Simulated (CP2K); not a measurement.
# CH3NSe2 (SMILES NC1[Se][Se]1) at GFN0-xTB

Aim: the energy difference between two shapes of CH3NSe2 at GFN0-xTB, from 2 runs. 

The results are computed with CP2K 2026.2.

2 further runs of the same task are left out: 2 set aside as unsound or not needed.

### 1 The structure to begin with

CH3NSe2: 7 atoms, total charge 0, spin state singlet. SMILES: `NC1[Se][Se]1`. The shape comes from GFN2-xTB, which is rough for such elements, and wasn't checked as a minimum. This is one conformer, not always the lowest.

Bond lengths: N1–C2 1.405 Å, C2–Se3 1.952 Å, C2–Se4 1.952 Å, Se3–Se4 2.300 Å, N1–H5 1.013 Å, N1–H6 1.013 Å, C2–H7 1.097 Å. Some angles: N1–C2–Se3 115.8°, N1–C2–Se4 115.8°, Se3–C2–Se4 72.2°, C2–Se3–Se4 53.9°, C2–Se4–Se3 53.9°, N1–C2–H7 118.8°, Se3–C2–H7 112.8°, Se4–C2–H7 112.8°, C2–N1–H5 112.8°, C2–N1–H6 112.8°.

### 2 Energy and forces at GFN0-xTB

File job.inp:

```
&GLOBAL
    PROJECT job
    RUN_TYPE ENERGY_FORCE
    PRINT_LEVEL MEDIUM
&END

&FORCE_EVAL
    METHOD Quickstep
    &DFT
        &QS
            METHOD XTB
            EPS_DEFAULT 1.0E-10
            &XTB
                GFN_TYPE 0
                CHECK_ATOMIC_CHARGES F
            &END
        &END
        &POISSON
            PERIODIC NONE
            POISSON_SOLVER ANALYTIC
        &END
        &SCF
            SCF_GUESS ATOMIC
            EPS_SCF 1.0E-06
            MAX_SCF 150
            ADDED_MOS 4
            &DIAGONALIZATION
                ALGORITHM STANDARD
            &END
            &MIXING
                METHOD DIRECT_P_MIXING
                ALPHA 0.4
            &END
            &SMEAR ON
                METHOD FERMI_DIRAC
                ELECTRONIC_TEMPERATURE [K] 300
            &END
        &END
        &PRINT
            &MOMENTS
                PERIODIC F
                REFERENCE COM
                MAX_MOMENT 1
            &END
            &MO ON
                ENERGIES T
                OCCUPATION_NUMBERS T
                NDIGITS 6
                &EACH
                    QS_SCF 0
                &END
                ADD_LAST NUMERIC
            &END
            &HIRSHFELD OFF
            &END
        &END
    &END
    &SUBSYS
        &CELL
            ABC 12.2 13.4 12.2
            PERIODIC NONE
        &END
        &COORD
            N     -0.639840     0.788780    -0.016380
            C      0.363870    -0.192390     0.045210
            Se     0.302280    -1.559290    -1.347170
            Se    -0.146250    -1.878290     0.885950
            H     -0.468790     1.481590    -0.735630
            H     -0.798240     1.245860     0.873920
            H      1.386970     0.113740     0.294090
        &END
        &TOPOLOGY
            &CENTER_COORDINATES
            &END
        &END
    &END
    &PRINT
        &FORCES ON
        &END
    &END
&END
```

On the command line:

```console
$ OMP_NUM_THREADS=1 cp2k.psmp -i job.inp -o job.out
```

The program printed (excerpt; [...] marks lines left out):

```text
CP2K| version string:                                       CP2K version 2026.2
[...]
 GLOBAL| Method name                                                        CP2K
[...]
 GLOBAL| Run type                                                   ENERGY_FORCE
[...]
                             - Atoms:                                          7
[...]
                             - Spherical basis functions:                     32
[...]
 Number of electrons:                                                         24
[...]
  Fermi energy:                                                -0.34578983664042
[...]
 TB_DIPOLE| Moment [Debye]          0.85423342       2.88457106       0.59242480
 TB_DIPOLE| Derivative [a.u.]       0.00000000       0.00000000       0.00000000
[...]
 ENERGY| Total FORCE_EVAL ( QS ) energy [hartree]            -13.186599716351857
 FORCES| Atomic forces [hartree/bohr]
 FORCES|   Atom     x               y               z               |f|
 FORCES|      1 -7.48209900E-03  8.37292756E-03 -2.71012638E-04   1.12321489E-02
 FORCES|      2  1.42678586E-02 -7.36300220E-03  1.83498950E-03   1.61602220E-02
 FORCES|      3  1.86529298E-03  3.24924358E-03 -6.36981469E-03   7.38995541E-03
 FORCES|      4 -8.55793630E-04  1.34080382E-03  7.20617541E-03   7.37964103E-03
 FORCES|      5  9.31415054E-04 -2.44021925E-03  3.08494571E-03   4.04216452E-03
 FORCES|      6  2.18404713E-03 -1.55643305E-03 -3.06776220E-03   4.07476510E-03
 FORCES|      7 -1.09107211E-02 -1.60332046E-03 -2.41752110E-03   1.12897688E-02
 FORCES| Sum    -8.32667268E-17 -3.25260652E-17  3.99420080E-16
 FORCES| Total atomic force                                       4.09301470E-16
[...]
```

It took 0.24 s on 1 thread of Arm Neoverse V1, shared host.

### 3 The distorted shape, same level

File mol.inp:

```
&FORCE_EVAL
  METHOD Quickstep
  &DFT
    CHARGE 0
    MULTIPLICITY 1
    # Quickstep
    &QS
      METHOD XTB
      EPS_DEFAULT 1.0E-10
      &XTB
        GFN_TYPE 0
        CHECK_ATOMIC_CHARGES F
      &END XTB
    &END QS
    &POISSON
      PERIODIC NONE
      POISSON_SOLVER ANALYTIC
    &END POISSON
    &SCF
      SCF_GUESS ATOMIC
      EPS_SCF 1.0E-06
      MAX_SCF 150
      ADDED_MOS 4
      &DIAGONALIZATION
        ALGORITHM STANDARD
      &END DIAGONALIZATION
      &MIXING
        METHOD DIRECT_P_MIXING
        ALPHA 0.4
      &END MIXING
      &SMEAR ON
        METHOD FERMI_DIRAC
        ELECTRONIC_TEMPERATURE [K] 300
      &END SMEAR
    &END SCF
    # extra output
    &PRINT
      &MOMENTS
        PERIODIC F
        REFERENCE COM
        MAX_MOMENT 1
      &END MOMENTS
      &MO ON
        ENERGIES T
        OCCUPATION_NUMBERS T
        NDIGITS 6
        &EACH
          QS_SCF 0
        &END EACH
        ADD_LAST NUMERIC
      &END MO
      &HIRSHFELD OFF
      &END HIRSHFELD
    &END PRINT
  &END DFT
  &SUBSYS
    &CELL
      ABC [angstrom] 12.2 13.4 12.2
      PERIODIC NONE
    &END CELL
    &COORD
      N     -0.639840     0.788780    -0.016380
      C      0.465894     0.144791    -0.122938
      Se     0.302280    -1.559290    -1.347170
      Se    -0.146250    -1.878290     0.885950
      H     -0.468790     1.481590    -0.735630
      H     -0.798240     1.245860     0.873920
      H      1.386970     0.113740     0.294090
    &END COORD
    &TOPOLOGY
      &CENTER_COORDINATES
      &END CENTER_COORDINATES
    &END TOPOLOGY
  &END SUBSYS
  &PRINT
    &FORCES ON
    &END FORCES
  &END PRINT
&END FORCE_EVAL
&GLOBAL
  PROJECT_NAME mol
  RUN_TYPE ENERGY_FORCE
  PRINT_LEVEL MEDIUM
&END GLOBAL
```

On the command line:

```console
$ OMP_NUM_THREADS=1 cp2k.psmp -i mol.inp > mol.out 2>&1
```

The program printed (excerpt; [...] marks lines left out):

```text
CP2K| version string:                                       CP2K version 2026.2
[...]
 GLOBAL| Method name                                                        CP2K
[...]
 GLOBAL| Run type                                                   ENERGY_FORCE
[...]
                             - Atoms:                                          7
[...]
                             - Spherical basis functions:                     32
[...]
 Number of electrons:                                                         24
[...]
  Fermi energy:                                                -0.35000843637740
[...]
 TB_DIPOLE| Moment [Debye]          1.18690610       8.65609896      -1.26677577
 TB_DIPOLE| Derivative [a.u.]       0.00000000       0.00000000       0.00000000
[...]
 ENERGY| Total FORCE_EVAL ( QS ) energy [hartree]            -13.147291246455195
 FORCES| Atomic forces [hartree/bohr]
 FORCES|   Atom     x               y               z               |f|
 FORCES|      1 -2.32143749E-02  5.10787306E-02 -3.33042229E-03   5.62052990E-02
 FORCES|      2 -7.05216081E-03 -8.08784028E-02 -2.60580341E-02   8.52647064E-02
 FORCES|      3  5.66152720E-03  2.37795081E-02  1.84909645E-03   2.45140175E-02
 FORCES|      4  4.02121144E-04 -1.09162677E-02  1.11770577E-02   1.56286026E-02
 FORCES|      5 -2.01783489E-02  7.78008001E-03 -3.86030267E-03   2.19680983E-02
 FORCES|      6  3.50994225E-05  5.48105650E-04 -1.42773663E-03   1.52973320E-03
 FORCES|      7  4.43461368E-02  8.60824609E-03  2.16503415E-02   5.00941018E-02
 FORCES| Sum     2.15105711E-16 -7.80625564E-17 -1.28369537E-16
 FORCES| Total atomic force                                       2.62379435E-16
[...]
```

It took 0.24 s on 1 thread of Arm Neoverse V1, shared host.

### 4 Outcome

At GFN0-xTB:

| quantity | value |
| --- | --- |
| first shape: total energy | -13.18660 Eh |
| first shape: dipole moment (from atomic charges alone) | 3.07 D |
| first shape: HOMO energy | -10.48 eV |
| first shape: LUMO energy | -8.51 eV |
| first shape: HOMO–LUMO gap | 1.97 eV |
| first shape: dispersion energy | -5.05 kJ/mol |
| first shape: largest force on an atom | 0.831 eV/Å |
| distorted shape: total energy | -13.14729 Eh |
| distorted shape: dipole moment (from atomic charges alone) | 8.83 D |
| distorted shape: HOMO energy | -10.50 eV |
| distorted shape: LUMO energy | -8.63 eV |
| distorted shape: HOMO–LUMO gap | 1.87 eV |
| distorted shape: dispersion energy | -5.02 kJ/mol |
| distorted shape: largest force on an atom | 4.384 eV/Å |
| energy change with the atoms displaced | 1.070 eV |

What this shows: With the atoms displaced the energy rises by 1.07 eV (25 kcal/mol). The first shape isn't relaxed at this level, so the change isn't measured from a minimum. The largest force (first shape) is 0.83 eV/Å: the shape isn't a stationary point for this species at this level. The dipole (first shape) comes from point charges on the atoms alone, without atomic dipoles, so it is partial. The dipole (distorted shape) comes from point charges on the atoms alone, without atomic dipoles, so it is partial.
